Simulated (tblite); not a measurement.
# IPEA1-xTB run of CH7AlClN (SMILES [CH3][AlH-]([NH3+])[Cl])

Aim: the energy change on altering one bond length of CH7AlClN at IPEA1-xTB, from 2 runs. 

The results are computed with tblite 0.8.0.

7 further runs of the same task are left out: 7 set aside as unsound or not needed.

## Step 1: The structure to begin with

The species is CH7AlClN (11 atoms), meant as a singlet with charge 0. SMILES: `[CH3][AlH-]([NH3+])[Cl]`. The shape comes from GFN2-xTB, which is rough for such elements, and wasn't checked as a minimum.

Bond lengths: C1–Al2 1.998 Å, Al2–N3 2.111 Å, Al2–Cl4 2.049 Å, C1–H5 1.093 Å, C1–H6 1.096 Å, C1–H7 1.096 Å, Al2–H8 1.552 Å, N3–H9 1.015 Å, N3–H10 1.017 Å, N3–H11 1.017 Å. Some angles: C1–Al2–N3 100.4°, C1–Al2–Cl4 121.0°, N3–Al2–Cl4 100.0°, C1–Al2–H8 119.1°, N3–Al2–H8 94.6°, Cl4–Al2–H8 113.5°, Al2–C1–H5 112.2°, Al2–C1–H6 115.4°, Al2–C1–H7 111.4°, Al2–N3–H9 110.2°.

## Step 2: Energy and gradient at IPEA1-xTB

run.py reads:

```python
import json
import numpy as np
from ase import Atoms
from ase.units import Bohr
from tblite.ase import TBLite
from ase.units import Debye

mol = Atoms(["C", "Al", "N", "Cl", "H", "H", "H", "H", "H", "H", "H"], positions=Bohr * np.array([
    [-1.548631, 2.735473, 0.237728],
    [-0.975666, -0.665278, -1.297202],
    [2.241404, -1.845979, 0.744042],
    [-3.364941, -3.619392, -0.552235],
    [-0.155770, 4.122116, -0.398373],
    [-1.523573, 2.792014, 2.308527],
    [-3.390981, 3.509751, -0.305134],
    [0.329549, -0.846144, -3.917894],
    [3.661231, -0.573116, 0.537136],
    [1.899156, -2.082006, 2.620748],
    [2.828221, -3.527457, 0.022658],
]))
start = mol.get_positions()

mol.calc = TBLite(method="IPEA1-xTB", multiplicity=1, max_iterations=50)
print(f"E: {mol.get_potential_energy():.6f} eV")
print(f"Dipole: {np.linalg.norm(mol.get_dipole_moment()) / Debye:.4f} D")
print("Charges:", np.round(mol.get_charges(), 4))
print("Forces (eV/angstrom):")
for a, F in zip(mol, mol.get_forces()):
    print(f"{a.symbol:<2} {F[0]:11.6f} {F[1]:11.6f} {F[2]:11.6f}")
json.dump(dict(energy=mol.get_potential_energy(), forces=mol.get_forces().tolist(), dipole=mol.get_dipole_moment().tolist(), charges=mol.get_charges().tolist(),
               symbols=mol.get_chemical_symbols(), start=start.tolist(), final=mol.positions.tolist()), open("results.json", "w"))
```

Started as:

```console
$ python run.py
```

The log of the run:

```text
------------------------------------------------------------
  cycle        total energy    energy error   density error
------------------------------------------------------------
      1     -15.84487029317  -1.6017087E+01   4.9317295E-01
      2     -15.95900196167  -1.1413167E-01   2.2454727E-01
      3     -15.95427091728   4.7310444E-03   1.3646297E-01
      4     -15.97310229700  -1.8831380E-02   1.7444499E-02
      5     -15.97468005272  -1.5777557E-03   4.5085284E-03
      6     -15.97472410615  -4.4053429E-05   9.4194863E-04
      7     -15.97472742747  -3.3213193E-06   2.4136694E-04
      8     -15.97472748651  -5.9042527E-08   9.7962323E-05
      9     -15.97472752122  -3.4700676E-08   2.1313041E-05
     10     -15.97472752223  -1.0128467E-09   3.4854247E-06
------------------------------------------------------------

 total:                                   0.010 sec
E: -434.694477 eV
Dipole: 6.9431 D
Charges: [-0.1417  0.1639 -0.2852 -0.2239  0.0161  0.0251  0.0198 -0.1352  0.1825
  0.1923  0.1863]
Forces (eV/angstrom):
C    -0.243202   -0.937767   -0.417058
Al    1.455926    0.727655   -0.155539
N    -1.502801    0.448756   -0.774844
Cl   -0.468729   -0.399966    0.159739
H     0.231067    0.334914   -0.024608
H     0.043493   -0.018262    0.336735
H    -0.299845    0.336272   -0.008607
H    -0.367674   -0.094455    0.262883
H     0.434640   -0.044852    0.189175
H     0.313382   -0.114103    0.265031
H     0.403744   -0.238193    0.167093
```

Wall time 0.22 s (1 thread of Intel Xeon 6975P-C (Granite Rapids), shared host).

## Step 3: The distorted shape at the same level

xtb_job.py reads:

```python
import json
import numpy as np
from ase import Atoms
from ase.units import Bohr
from tblite.ase import TBLite
from ase.units import kcal, mol as mol_
from ase.units import Debye

mol = Atoms(["C", "Al", "N", "Cl", "H", "H", "H", "H", "H", "H", "H"], positions=Bohr * np.array([
    [-1.548631, 2.735473, 0.237728],
    [-0.975666, -0.665278, -1.297202],
    [2.241404, -1.845979, 0.744042],
    [-3.843255, -4.210782, -0.403097],
    [-0.155770, 4.122116, -0.398373],
    [-1.523573, 2.792014, 2.308527],
    [-3.390981, 3.509751, -0.305134],
    [0.329549, -0.846144, -3.917894],
    [3.661231, -0.573116, 0.537136],
    [1.899156, -2.082006, 2.620748],
    [2.828221, -3.527457, 0.022658],
]))
start = mol.get_positions()

mol.calc = TBLite(method="IPEA1-xTB", charge=0, max_iterations=50)
print(f"Energy: {mol.get_potential_energy() / (kcal / mol_):.6f} kcal/mol")
print(f"Dipole: {np.linalg.norm(mol.get_dipole_moment()) / Debye:.4f} D")
for a, q in zip(mol, mol.get_charges()):
    print(f"{a.symbol}{a.index + 1} {q:+.4f}")
print("Forces (eV/angstrom):")
for a, F in zip(mol, mol.get_forces()):
    print(f"{a.symbol:<2} {F[0]:11.6f} {F[1]:11.6f} {F[2]:11.6f}")
json.dump(dict(energy=mol.get_potential_energy(), forces=mol.get_forces().tolist(), dipole=mol.get_dipole_moment().tolist(), charges=mol.get_charges().tolist(),
               symbols=mol.get_chemical_symbols(), start=start.tolist(), final=mol.positions.tolist()), open("results.json", "w"))
```

Started as:

```console
$ python xtb_job.py
```

The log of the run:

```text
------------------------------------------------------------
  cycle        total energy    energy error   density error
------------------------------------------------------------
      1     -15.82229252944  -1.5983390E+01   4.8527218E-01
      2     -15.93338438337  -1.1109185E-01   2.1661593E-01
      3     -15.92512319331   8.2611901E-03   1.4212397E-01
      4     -15.94841135885  -2.3288166E-02   2.1545891E-02
      5     -15.95096432919  -2.5529703E-03   5.0363843E-03
      6     -15.95101649112  -5.2161936E-05   1.3035169E-03
      7     -15.95102089686  -4.4057354E-06   7.0014305E-04
      8     -15.95102209918  -1.2023202E-06   1.3443249E-04
      9     -15.95102217099  -7.1817094E-08   1.9852367E-05
------------------------------------------------------------

 total:                                   0.005 sec
Energy: -10009.417531 kcal/mol
Dipole: 8.7583 D
C1 -0.1276
Al2 +0.2008
N3 -0.2797
Cl4 -0.3655
H5 +0.0302
H6 +0.0352
H7 +0.0306
H8 -0.1065
H9 +0.1895
H10 +0.1990
H11 +0.1940
Forces (eV/angstrom):
C    -0.567521   -0.888162   -0.174810
Al   -0.033006   -1.128593    0.376917
N    -1.723313    0.315746   -0.772756
Cl    1.683371    2.083136   -0.480062
H     0.307388    0.112136   -0.154623
H     0.041054   -0.065047    0.283603
H    -0.261246    0.290539   -0.007042
H    -0.573085   -0.325159    0.328798
H     0.395195   -0.004484    0.147797
H     0.318725   -0.128532    0.278525
H     0.412437   -0.261581    0.173654
```

It took 0.14 s on 1 thread of Intel Xeon 6975P-C (Granite Rapids), shared host.

## Step 4: Outcome

Level: IPEA1-xTB.

| quantity | value |
| --- | --- |
| first shape: total energy | -15.97473 Eh |
| first shape: dipole moment | 6.94 D |
| first shape: largest force on an atom | 1.749 eV/Å |
| distorted shape: total energy | -15.95102 Eh |
| distorted shape: dipole moment | 8.76 D |
| distorted shape: largest force on an atom | 2.721 eV/Å |
| energy change with the Al2–Cl4 bond stretched from 2.049 to 2.459 Å | 0.645 eV |

What this shows: With the Al2–Cl4 bond stretched from 2.049 to 2.459 Å the energy rises by 0.65 eV (14.9 kcal/mol). The first shape isn't relaxed at this level, so the change isn't measured from a minimum. The largest force (first shape) is 1.75 eV/Å: the shape isn't a stationary point for this species at this level. Mulliken charges (first shape) run from -0.29 on N3 to +0.19 on H10. Mulliken charges (distorted shape) run from -0.37 on Cl4 to +0.20 on Al2.
